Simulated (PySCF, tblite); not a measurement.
# C₅H₇BO: diradical character, part 3 of 4

tblite 0.8.0 and PySCF 2.14.0. Atoms count from 0. Earlier steps stand in the parts before.

### Step 14. Diradical character (C₅H₇BO (triplet)): CASSCF and SC-NEVPT2/def2-SVP (2,2), geometry of multiplicity 3

What the job is given:

```
{"job": {"kind": "cas", "basis": "def2-SVP", "active": "natural", "max": 4, "thr": 0.006, "orbitals": "high"}, "charge": 0, "high_spin_multiplicity": 3}
B      2.343836     0.141023    -0.491388
C      1.567700    -1.174974    -0.622796
C      0.185431    -0.923089    -0.358496
C     -0.009275     0.433330    -0.070448
O     -1.146356     1.055862     0.223842
C     -2.323198     0.287624     0.284837
C      1.232568     1.160420    -0.124897
H      3.523398     0.349467    -0.632581
H      1.912986    -2.181781    -0.870952
H     -0.607307    -1.673600    -0.378443
H     -3.136390     0.971432     0.556442
H     -2.242551    -0.504504     1.048382
H     -2.547462    -0.176535    -0.690460
H      1.245165     2.234178     0.077626
```

Method: CASSCF and SC-NEVPT2/def2-SVP spin states, gas phase.

Log:

```text
start orbitals: natural orbitals of the high-spin HF determinant (converged)
active space: 2 electrons in 2 orbitals, 24 closed; orbitals optimised for multiplicities 3
macro   0  E = -292.6546001944  dE =  0.000e+00  |g| = 1.866e-02
macro   1  E = -292.6547271679  dE = -1.270e-04  |g| = 1.007e-02
macro   2  E = -292.6547863355  dE = -5.917e-05  |g| = 5.055e-03
macro   3  E = -292.6547947069  dE = -8.371e-06  |g| = 2.742e-03
macro   4  E = -292.6547972359  dE = -2.529e-06  |g| = 1.053e-03
macro   5  E = -292.6547974786  dE = -2.427e-07  |g| = 6.424e-04
macro   6  E = -292.6547975732  dE = -9.465e-08  |g| = 2.804e-04
CASSCF converged, mean energy = -292.6547975732
2S+1 = 3  root 0  E(CAS) = -292.65479757  E(NEVPT2) = -293.55221018  occupations 1.000 1.000
2S+1 = 1  root 0  E(CAS) = -292.63907277  E(NEVPT2) = -293.55997995  occupations 1.422 0.578
2S+1 = 1  root 1  E(CAS) = -292.54840244  E(NEVPT2) = -293.56096505  occupations 1.905 0.095
2S+1 = 1  root 2  E(CAS) = -292.47562429  E(NEVPT2) = -293.49521007  occupations 1.943 0.057
D(spin-spin) = 0.0888 cm-1, E/D = 0.081
D(spin-orbit) = -0.0000 cm-1, D(total) = 0.0888 cm-1, E/D = 0.081
```

Wall time 3.6 s (1 thread of Arm Neoverse V2, shared host); peak memory 0.53 GiB.

J and the spin gap of this run are not to be taken as properties: the orbitals were optimised for multiplicity 3 alone, so the other state lies too high.

### Step 15. Diradical character (C5H7BO (triplet)): HF/def2-SVP, geometry of multiplicity 3

Settings changed since step 14:

```diff
@@ -1,2 +1,2 @@
-{"job": {"kind": "cas", "basis": "def2-SVP", "active": "natural", "max": 4, "thr": 0.006, "orbitals": "high"}, "charge": 0, "high_spin_multiplicity": 3}
+{"job": {"kind": "bs", "xc": "HF", "basis": "def2-SVP", "rks": true, "grid": 1}, "charge": 0, "high_spin_multiplicity": 3}
 B      2.343836     0.141023    -0.491388
```

With the program's defaults for keys left out, this is: HF/def2-SVP high-spin, broken-symmetry and restricted single points, gas phase.

Log:

```text
high-spin state, multiplicity 3
final grid: 116064 points
cycle   1  E = -292.5318633344  dE =  1.643e+00  |g| = 4.320e-01  |ddm| = 2.721e+00
cycle   2  E = -292.6367926796  dE = -1.049e-01  |g| = 1.957e-01  |ddm| = 6.331e-01
cycle   3  E = -292.6558087897  dE = -1.902e-02  |g| = 6.313e-02  |ddm| = 2.486e-01
cycle   4  E = -292.6596093820  dE = -3.801e-03  |g| = 2.092e-02  |ddm| = 1.104e-01
cycle   5  E = -292.6604868620  dE = -8.775e-04  |g| = 1.421e-02  |ddm| = 3.981e-02
cycle   6  E = -292.6613413911  dE = -8.545e-04  |g| = 7.799e-03  |ddm| = 5.807e-02
cycle   7  E = -292.6616228672  dE = -2.815e-04  |g| = 3.676e-03  |ddm| = 3.964e-02
cycle   8  E = -292.6616613078  dE = -3.844e-05  |g| = 1.829e-03  |ddm| = 1.367e-02
cycle   9  E = -292.6616722974  dE = -1.099e-05  |g| = 1.256e-03  |ddm| = 5.941e-03
cycle  10  E = -292.6616796162  dE = -7.319e-06  |g| = 9.819e-04  |ddm| = 5.225e-03
cycle  11  E = -292.6616853722  dE = -5.756e-06  |g| = 7.920e-04  |ddm| = 5.080e-03
cycle  12  E = -292.6616923551  dE = -6.983e-06  |g| = 5.984e-04  |ddm| = 7.500e-03
cycle  13  E = -292.6616976192  dE = -5.264e-06  |g| = 3.869e-04  |ddm| = 8.096e-03
cycle  14  E = -292.6616999922  dE = -2.373e-06  |g| = 1.989e-04  |ddm| = 6.714e-03
cycle  15  E = -292.6617004774  dE = -4.852e-07  |g| = 9.639e-05  |ddm| = 3.310e-03
cycle  16  E = -292.6617005289  dE = -5.150e-08  |g| = 4.369e-05  |ddm| = 1.031e-03
cycle  17  E = -292.6617005348  dE = -5.885e-09  |g| = 2.410e-05  |ddm| = 2.524e-04
converged SCF energy = -292.6617005348

broken-symmetry state, M_S = 0, start: spins of the second site flipped
final grid: 53568 points
cycle   1  E = -292.6614128078  dE = -1.734e-02  |g| = 6.037e-02  |ddm| = 2.328e-01
cycle   2  E = -292.6694598397  dE = -8.047e-03  |g| = 4.457e-02  |ddm| = 1.251e-01
cycle   3  E = -292.6783718464  dE = -8.912e-03  |g| = 2.488e-02  |ddm| = 1.943e-01
cycle   4  E = -292.6815798380  dE = -3.208e-03  |g| = 1.195e-02  |ddm| = 1.366e-01
cycle   5  E = -292.6821229271  dE = -5.431e-04  |g| = 7.184e-03  |ddm| = 4.123e-02
cycle   6  E = -292.6824248404  dE = -3.019e-04  |g| = 4.063e-03  |ddm| = 3.536e-02
cycle   7  E = -292.6825214979  dE = -9.666e-05  |g| = 2.155e-03  |ddm| = 2.139e-02
cycle   8  E = -292.6825462826  dE = -2.478e-05  |g| = 9.391e-04  |ddm| = 1.249e-02
cycle   9  E = -292.6825493768  dE = -3.094e-06  |g| = 3.858e-04  |ddm| = 4.756e-03
cycle  10  E = -292.6825496838  dE = -3.070e-07  |g| = 1.541e-04  |ddm| = 1.259e-03
cycle  11  E = -292.6825497378  dE = -5.404e-08  |g| = 5.061e-05  |ddm| = 5.197e-04
cycle  12  E = -292.6825497439  dE = -6.105e-09  |g| = 2.238e-05  |ddm| = 1.649e-04
converged SCF energy = -292.6825497439

<S^2> high spin = 2.0208, broken symmetry = 1.0956
E(HS) - E(BS) = 4575.87 cm-1
J_noodleman = -4575.87 cm-1
J_unprojected = -2287.94 cm-1
J_yamaguchi = -4945.74 cm-1

restricted closed-shell singlet
final grid: 53568 points
cycle   1  E = -292.6206371958  dE = -4.303e-02  |g| = 2.559e-01  |ddm| = 7.432e-01
cycle   2  E = -292.6349301018  dE = -1.429e-02  |g| = 1.462e-01  |ddm| = 4.434e-01
cycle   3  E = -292.6415150342  dE = -6.585e-03  |g| = 2.497e-02  |ddm| = 1.584e-01
cycle   4  E = -292.6423128547  dE = -7.978e-04  |g| = 1.071e-02  |ddm| = 8.100e-02
cycle   5  E = -292.6424366733  dE = -1.238e-04  |g| = 5.203e-03  |ddm| = 2.961e-02
cycle   6  E = -292.6424715327  dE = -3.486e-05  |g| = 3.092e-03  |ddm| = 1.541e-02
cycle   7  E = -292.6424890469  dE = -1.751e-05  |g| = 2.164e-03  |ddm| = 9.788e-03
cycle   8  E = -292.6425065937  dE = -1.755e-05  |g| = 1.386e-03  |ddm| = 1.472e-02
cycle   9  E = -292.6425124291  dE = -5.835e-06  |g| = 6.254e-04  |ddm| = 9.728e-03
cycle  10  E = -292.6425137294  dE = -1.300e-06  |g| = 2.496e-04  |ddm| = 5.986e-03
cycle  11  E = -292.6425138001  dE = -7.066e-08  |g| = 7.868e-05  |ddm| = 1.123e-03
cycle  12  E = -292.6425138105  dE = -1.041e-08  |g| = 2.036e-05  |ddm| = 5.324e-04
cycle  13  E = -292.6425138109  dE = -3.650e-10  |g| = 6.724e-06  |ddm| = 1.316e-04
converged SCF energy = -292.6425138109
```

Run time: 4.4 s. Hardware: 1 thread of Arm Neoverse V2, shared host; peak memory 0.53 GiB.

In short:

| quantity | value |
| --- | --- |
| J (Yamaguchi) | -4946 cm⁻¹ |
| low less high spin, projected | -28.6 kcal/mol |
| closed shell less high spin (no spin gap: the broken-symmetry state lies far lower) | 12.0 kcal/mol |

### Step 16. Diradical character (C5H7BO (triplet)): r2SCAN/def2-SVP, geometry of multiplicity 3

Settings changed since step 15:

```diff
@@ -1,2 +1,2 @@
-{"job": {"kind": "bs", "xc": "HF", "basis": "def2-SVP", "rks": true, "grid": 1}, "charge": 0, "high_spin_multiplicity": 3}
+{"job": {"kind": "bs", "xc": "r2SCAN", "basis": "def2-SVP", "rks": true, "grid": 2}, "charge": 0, "high_spin_multiplicity": 3}
 B      2.343836     0.141023    -0.491388
```

Method: r2SCAN/def2-SVP high-spin, broken-symmetry and restricted single points, gas phase.

Log:

```text
high-spin state, multiplicity 3
final grid: 116064 points
cycle   1  E = -294.3222858145  dE = -3.164e-02  |g| = 1.138e-01  |ddm| = 6.893e-01
cycle   2  E = -294.3112992288  dE =  1.099e-02  |g| = 2.021e-01  |ddm| = 3.014e-01
cycle   3  E = -294.3284138969  dE = -1.711e-02  |g| = 2.865e-02  |ddm| = 1.794e-01
cycle   4  E = -294.3287439769  dE = -3.301e-04  |g| = 1.331e-02  |ddm| = 4.280e-02
cycle   5  E = -294.3288443998  dE = -1.004e-04  |g| = 6.511e-03  |ddm| = 2.280e-02
cycle   6  E = -294.3288783246  dE = -3.392e-05  |g| = 2.447e-03  |ddm| = 1.056e-02
cycle   7  E = -294.3288831874  dE = -4.863e-06  |g| = 1.306e-03  |ddm| = 6.976e-03
cycle   8  E = -294.3288843644  dE = -1.177e-06  |g| = 5.375e-04  |ddm| = 2.305e-03
cycle   9  E = -294.3288845664  dE = -2.020e-07  |g| = 2.425e-04  |ddm| = 1.038e-03
cycle  10  E = -294.3288846064  dE = -4.000e-08  |g| = 9.050e-05  |ddm| = 3.736e-04
cycle  11  E = -294.3288846176  dE = -1.115e-08  |g| = 4.203e-05  |ddm| = 2.791e-04
cycle  12  E = -294.3288846185  dE = -9.295e-10  |g| = 2.723e-05  |ddm| = 7.960e-05
converged SCF energy = -294.3288846185

broken-symmetry state, M_S = 0, start: spins of the second site flipped
final grid: 116064 points
cycle   1  E = -294.3277689746  dE = -1.023e-02  |g| = 1.006e-01  |ddm| = 5.857e-01
cycle   2  E = -294.3063854572  dE =  2.138e-02  |g| = 2.092e-01  |ddm| = 4.523e-01
cycle   3  E = -294.3351635197  dE = -2.878e-02  |g| = 3.226e-02  |ddm| = 3.470e-01
cycle   4  E = -294.3358595299  dE = -6.960e-04  |g| = 1.197e-02  |ddm| = 5.131e-02
cycle   5  E = -294.3360959764  dE = -2.364e-04  |g| = 1.238e-02  |ddm| = 4.673e-02
cycle   6  E = -294.3362014959  dE = -1.055e-04  |g| = 4.726e-03  |ddm| = 2.025e-02
cycle   7  E = -294.3362271997  dE = -2.570e-05  |g| = 2.820e-03  |ddm| = 1.422e-02
cycle   8  E = -294.3362335472  dE = -6.347e-06  |g| = 1.395e-03  |ddm| = 6.102e-03
cycle   9  E = -294.3362351783  dE = -1.631e-06  |g| = 8.066e-04  |ddm| = 3.011e-03
cycle  10  E = -294.3362357556  dE = -5.772e-07  |g| = 4.302e-04  |ddm| = 1.780e-03
cycle  11  E = -294.3362359069  dE = -1.513e-07  |g| = 3.188e-04  |ddm| = 1.141e-03
cycle  12  E = -294.3362359947  dE = -8.784e-08  |g| = 8.282e-05  |ddm| = 8.916e-04
cycle  13  E = -294.3362360005  dE = -5.773e-09  |g| = 5.139e-05  |ddm| = 2.272e-04
converged SCF energy = -294.3362360005

<S^2> high spin = 2.0081, broken symmetry = 0.7745
E(HS) - E(BS) = 1613.44 cm-1
J_noodleman = -1613.44 cm-1
J_unprojected = -806.72 cm-1
J_yamaguchi = -1307.97 cm-1

restricted closed-shell singlet
final grid: 116064 points
cycle   1  E = -293.8800584558  dE =  4.061e-01  |g| = 1.041e+00  |ddm| = 2.000e+00
cycle   2  E = -292.5526678913  dE =  1.327e+00  |g| = 2.456e+00  |ddm| = 4.005e+00
cycle   3  E = -294.1775622247  dE = -1.625e+00  |g| = 7.025e-01  |ddm| = 2.919e+00
cycle   4  E = -294.2665505897  dE = -8.899e-02  |g| = 4.422e-01  |ddm| = 9.584e-01
cycle   5  E = -294.3170045047  dE = -5.045e-02  |g| = 1.877e-01  |ddm| = 5.557e-01
cycle   6  E = -294.3192832063  dE = -2.279e-03  |g| = 1.487e-01  |ddm| = 3.322e-01
cycle   7  E = -294.3248084226  dE = -5.525e-03  |g| = 8.029e-02  |ddm| = 3.284e-01
cycle   8  E = -294.3265251529  dE = -1.717e-03  |g| = 1.375e-02  |ddm| = 9.761e-02
cycle   9  E = -294.3265768877  dE = -5.173e-05  |g| = 4.146e-03  |ddm| = 2.583e-02
cycle  10  E = -294.3265823217  dE = -5.434e-06  |g| = 1.221e-03  |ddm| = 8.145e-03
cycle  11  E = -294.3265828250  dE = -5.032e-07  |g| = 2.041e-04  |ddm| = 1.880e-03
cycle  12  E = -294.3265828350  dE = -1.003e-08  |g| = 7.930e-05  |ddm| = 2.387e-04
cycle  13  E = -294.3265828369  dE = -1.945e-09  |g| = 1.111e-05  |ddm| = 1.093e-04
converged SCF energy = -294.3265828369
```

Run time: 58 s. Hardware: 1 thread of Arm Neoverse V2, shared host; peak memory 0.53 GiB.

From this job:

```csv
quantity,value
J (Yamaguchi),-1308 cm⁻¹
"low less high spin, projected",-7.5 kcal/mol
closed shell less high spin (no spin gap: the broken-symmetry state lies far lower),1.4 kcal/mol
```

### Step 17. Diradical character (C₅H₇BO (triplet)): TPSS/def2-SVP, geometry of multiplicity 3

Settings changed since step 16:

```diff
@@ -1,2 +1,2 @@
-{"job": {"kind": "bs", "xc": "r2SCAN", "basis": "def2-SVP", "rks": true, "grid": 2}, "charge": 0, "high_spin_multiplicity": 3}
+{"job": {"kind": "bs", "xc": "TPSS", "basis": "def2-SVP", "rks": true, "grid": 2}, "charge": 0, "high_spin_multiplicity": 3}
 B      2.343836     0.141023    -0.491388
```

Method: TPSS/def2-SVP high-spin, broken-symmetry and restricted single points, gas phase.

Log:

```text
high-spin state, multiplicity 3
final grid: 116064 points
cycle   1  E = -294.5560313224  dE = -3.279e-02  |g| = 1.296e-01  |ddm| = 7.871e-01
cycle   2  E = -294.5382991434  dE =  1.773e-02  |g| = 2.464e-01  |ddm| = 3.702e-01
cycle   3  E = -294.5640975762  dE = -2.580e-02  |g| = 3.362e-02  |ddm| = 2.236e-01
cycle   4  E = -294.5644991126  dE = -4.015e-04  |g| = 1.714e-02  |ddm| = 5.255e-02
cycle   5  E = -294.5646564659  dE = -1.574e-04  |g| = 7.515e-03  |ddm| = 2.780e-02
cycle   6  E = -294.5646939670  dE = -3.750e-05  |g| = 2.714e-03  |ddm| = 1.038e-02
cycle   7  E = -294.5646983165  dE = -4.350e-06  |g| = 1.622e-03  |ddm| = 6.520e-03
cycle   8  E = -294.5647000170  dE = -1.700e-06  |g| = 5.258e-04  |ddm| = 2.540e-03
cycle   9  E = -294.5647001586  dE = -1.416e-07  |g| = 2.707e-04  |ddm| = 8.821e-04
cycle  10  E = -294.5647002017  dE = -4.306e-08  |g| = 5.460e-05  |ddm| = 3.378e-04
cycle  11  E = -294.5647002031  dE = -1.403e-09  |g| = 4.826e-05  |ddm| = 1.084e-04
converged SCF energy = -294.5647002031

broken-symmetry state, M_S = 0, start: spins of the second site flipped
final grid: 116064 points
cycle   1  E = -294.5602636385  dE = -4.964e-03  |g| = 1.286e-01  |ddm| = 7.001e-01
cycle   2  E = -294.4788525980  dE =  8.141e-02  |g| = 3.548e-01  |ddm| = 7.720e-01
cycle   3  E = -294.5709193281  dE = -9.207e-02  |g| = 3.684e-02  |ddm| = 6.457e-01
cycle   4  E = -294.5716291063  dE = -7.098e-04  |g| = 2.192e-02  |ddm| = 6.161e-02
cycle   5  E = -294.5718609603  dE = -2.319e-04  |g| = 1.298e-02  |ddm| = 3.732e-02
cycle   6  E = -294.5719562371  dE = -9.528e-05  |g| = 4.417e-03  |ddm| = 2.007e-02
cycle   7  E = -294.5719739915  dE = -1.775e-05  |g| = 3.644e-03  |ddm| = 1.183e-02
cycle   8  E = -294.5719832496  dE = -9.258e-06  |g| = 1.248e-03  |ddm| = 6.449e-03
cycle   9  E = -294.5719840026  dE = -7.529e-07  |g| = 5.760e-04  |ddm| = 2.288e-03
cycle  10  E = -294.5719841693  dE = -1.667e-07  |g| = 3.235e-04  |ddm| = 1.163e-03
cycle  11  E = -294.5719842277  dE = -5.840e-08  |g| = 7.093e-05  |ddm| = 4.556e-04
cycle  12  E = -294.5719842308  dE = -3.185e-09  |g| = 4.745e-05  |ddm| = 1.814e-04
converged SCF energy = -294.5719842308

<S^2> high spin = 2.0053, broken symmetry = 0.6191
E(HS) - E(BS) = 1598.66 cm-1
J_noodleman = -1598.66 cm-1
J_unprojected = -799.33 cm-1
J_yamaguchi = -1153.32 cm-1

restricted closed-shell singlet
final grid: 116064 points
cycle   1  E = -294.1196500514  dE =  4.091e-01  |g| = 1.046e+00  |ddm| = 2.033e+00
cycle   2  E = -292.7456679133  dE =  1.374e+00  |g| = 2.500e+00  |ddm| = 4.119e+00
cycle   3  E = -294.4141539191  dE = -1.668e+00  |g| = 7.091e-01  |ddm| = 2.981e+00
cycle   4  E = -294.5071728780  dE = -9.302e-02  |g| = 4.381e-01  |ddm| = 9.660e-01
cycle   5  E = -294.5554788347  dE = -4.831e-02  |g| = 2.100e-01  |ddm| = 5.875e-01
cycle   6  E = -294.5579596955  dE = -2.481e-03  |g| = 1.695e-01  |ddm| = 3.983e-01
cycle   7  E = -294.5637652436  dE = -5.806e-03  |g| = 1.122e-01  |ddm| = 4.439e-01
cycle   8  E = -294.5674642657  dE = -3.699e-03  |g| = 1.675e-02  |ddm| = 1.582e-01
cycle   9  E = -294.5675426606  dE = -7.839e-05  |g| = 5.691e-03  |ddm| = 3.480e-02
cycle  10  E = -294.5675528205  dE = -1.016e-05  |g| = 1.625e-03  |ddm| = 1.132e-02
cycle  11  E = -294.5675538035  dE = -9.831e-07  |g| = 2.067e-04  |ddm| = 3.049e-03
cycle  12  E = -294.5675538124  dE = -8.802e-09  |g| = 7.970e-05  |ddm| = 2.094e-04
converged SCF energy = -294.5675538124
```

Wall time 56 s (1 thread of Arm Neoverse V2, shared host); peak memory 0.54 GiB.

From this job:

```
                     quantity          value
                J (Yamaguchi)     -1153 cm⁻¹
low less high spin, projected  -6.6 kcal/mol
  closed shell less high spin  -1.8 kcal/mol
```

### Step 18. Diradical character (C₅H₇BO (triplet)): HF/ANO-RCC-MB, X2C in toluene, other SCF options, geometry of multiplicity 3

Settings changed since step 17:

```diff
@@ -1,2 +1,2 @@
-{"job": {"kind": "bs", "xc": "TPSS", "basis": "def2-SVP", "rks": true, "grid": 2}, "charge": 0, "high_spin_multiplicity": 3}
+{"job": {"kind": "bs", "xc": "HF", "basis": "ANO-RCC-MB", "rks": true, "grid": 1, "x2c": true, "scf": {"damp": 0.5, "max_cycle": 79}, "solvent": "toluene"}, "charge": 0, "high_spin_multiplicity": 3}
 B      2.343836     0.141023    -0.491388
```

Method: HF/ANO-RCC-MB high-spin, broken-symmetry and restricted single points, scalar X2C, IEF-PCM toluene.

Log:

```text
high-spin state, multiplicity 3
damping 0.50 in the first 6 cycles
final grid: 53568 points
cycle   1  E = -292.5961394126  dE =  2.107e+00  |g| = 3.255e-01  |ddm| = 3.730e+00
cycle   2  E = -292.6641021684  dE = -6.796e-02  |g| = 1.511e-01  |ddm| = 3.499e-01
cycle   3  E = -292.6793454486  dE = -1.524e-02  |g| = 9.006e-02  |ddm| = 1.550e-01
cycle   4  E = -292.6852064402  dE = -5.861e-03  |g| = 5.895e-02  |ddm| = 9.296e-02
cycle   5  E = -292.6880082961  dE = -2.802e-03  |g| = 4.090e-02  |ddm| = 6.232e-02
cycle   6  E = -292.6906709436  dE = -2.663e-03  |g| = 2.099e-02  |ddm| = 8.889e-02
cycle   7  E = -292.6917324783  dE = -1.062e-03  |g| = 1.487e-02  |ddm| = 5.164e-02
cycle   8  E = -292.6928268611  dE = -1.094e-03  |g| = 7.734e-03  |ddm| = 8.342e-02
cycle   9  E = -292.6931917090  dE = -3.648e-04  |g| = 3.638e-03  |ddm| = 6.307e-02
cycle  10  E = -292.6932442108  dE = -5.250e-05  |g| = 3.097e-03  |ddm| = 1.558e-02
cycle  11  E = -292.6933257421  dE = -8.153e-05  |g| = 2.483e-03  |ddm| = 2.718e-02
cycle  12  E = -292.6933950326  dE = -6.929e-05  |g| = 2.125e-03  |ddm| = 2.681e-02
cycle  13  E = -292.6935055571  dE = -1.105e-04  |g| = 1.274e-03  |ddm| = 5.833e-02
cycle  14  E = -292.6935443159  dE = -3.876e-05  |g| = 3.580e-04  |ddm| = 5.033e-02
cycle  15  E = -292.6935448122  dE = -4.963e-07  |g| = 1.534e-04  |ddm| = 2.820e-03
cycle  16  E = -292.6935449657  dE = -1.535e-07  |g| = 5.834e-05  |ddm| = 2.637e-03
cycle  17  E = -292.6935449753  dE = -9.580e-09  |g| = 1.914e-05  |ddm| = 9.022e-04
converged SCF energy = -292.6935449753

broken-symmetry state, M_S = 0, start: spins of the second site flipped
damping 0.50 in the first 6 cycles
final grid: 53568 points
cycle   1  E = -292.6968017616  dE = -2.002e-02  |g| = 6.824e-02  |ddm| = 2.223e-01
cycle   2  E = -292.7029682450  dE = -6.166e-03  |g| = 6.049e-02  |ddm| = 8.658e-02
cycle   3  E = -292.7078565115  dE = -4.888e-03  |g| = 5.363e-02  |ddm| = 7.742e-02
cycle   4  E = -292.7116993704  dE = -3.843e-03  |g| = 4.736e-02  |ddm| = 6.883e-02
cycle   5  E = -292.7146857107  dE = -2.986e-03  |g| = 4.160e-02  |ddm| = 6.074e-02
cycle   6  E = -292.7189066908  dE = -4.221e-03  |g| = 3.083e-02  |ddm| = 1.049e-01
cycle   7  E = -292.7212147509  dE = -2.308e-03  |g| = 2.244e-02  |ddm| = 7.782e-02
cycle   8  E = -292.7236471677  dE = -2.432e-03  |g| = 6.234e-03  |ddm| = 1.827e-01
cycle   9  E = -292.7236794733  dE = -3.231e-05  |g| = 5.625e-03  |ddm| = 3.543e-02
cycle  10  E = -292.7237671579  dE = -8.768e-05  |g| = 3.120e-03  |ddm| = 2.129e-02
cycle  11  E = -292.7238052086  dE = -3.805e-05  |g| = 7.717e-04  |ddm| = 2.217e-02
cycle  12  E = -292.7238070273  dE = -1.819e-06  |g| = 2.277e-04  |ddm| = 4.385e-03
cycle  13  E = -292.7238071486  dE = -1.212e-07  |g| = 1.565e-04  |ddm| = 1.027e-03
cycle  14  E = -292.7238072196  dE = -7.103e-08  |g| = 4.126e-05  |ddm| = 7.839e-04
cycle  15  E = -292.7238072251  dE = -5.536e-09  |g| = 9.906e-06  |ddm| = 2.437e-04
converged SCF energy = -292.7238072251

<S^2> high spin = 2.0342, broken symmetry = 1.1534
E(HS) - E(BS) = 6641.80 cm-1
J_noodleman = -6641.80 cm-1
J_unprojected = -3320.90 cm-1
J_yamaguchi = -7540.38 cm-1

restricted closed-shell singlet
damping 0.50 in the first 6 cycles
final grid: 53568 points
cycle   1  E = -292.6504013668  dE = -5.017e-02  |g| = 1.980e-01  |ddm| = 9.142e-01
cycle   2  E = -292.6628972700  dE = -1.250e-02  |g| = 6.760e-02  |ddm| = 2.265e-01
cycle   3  E = -292.6650055574  dE = -2.108e-03  |g| = 3.838e-02  |ddm| = 7.925e-02
cycle   4  E = -292.6659424915  dE = -9.369e-04  |g| = 2.706e-02  |ddm| = 5.001e-02
cycle   5  E = -292.6664674353  dE = -5.249e-04  |g| = 2.026e-02  |ddm| = 3.730e-02
cycle   6  E = -292.6670066445  dE = -5.392e-04  |g| = 1.107e-02  |ddm| = 5.729e-02
cycle   7  E = -292.6671852123  dE = -1.786e-04  |g| = 6.967e-03  |ddm| = 3.306e-02
cycle   8  E = -292.6673130553  dE = -1.278e-04  |g| = 3.083e-03  |ddm| = 4.762e-02
cycle   9  E = -292.6673514386  dE = -3.838e-05  |g| = 2.181e-03  |ddm| = 2.800e-02
cycle  10  E = -292.6673690687  dE = -1.763e-05  |g| = 7.190e-04  |ddm| = 2.671e-02
cycle  11  E = -292.6673708698  dE = -1.801e-06  |g| = 3.147e-04  |ddm| = 7.660e-03
cycle  12  E = -292.6673711419  dE = -2.721e-07  |g| = 8.236e-05  |ddm| = 3.917e-03
cycle  13  E = -292.6673711513  dE = -9.401e-09  |g| = 2.670e-05  |ddm| = 5.835e-04
converged SCF energy = -292.6673711513
```

Wall time 3.6 s (1 thread of Arm Neoverse V2, shared host); peak memory 0.54 GiB.

From this job:

```
                                                                           quantity           value
                                                                      J (Yamaguchi)      -7540 cm⁻¹
                                                      low less high spin, projected  -43.9 kcal/mol
closed shell less high spin (no spin gap: the broken-symmetry state lies far lower)   16.4 kcal/mol
```

[end of part 3 of 4]
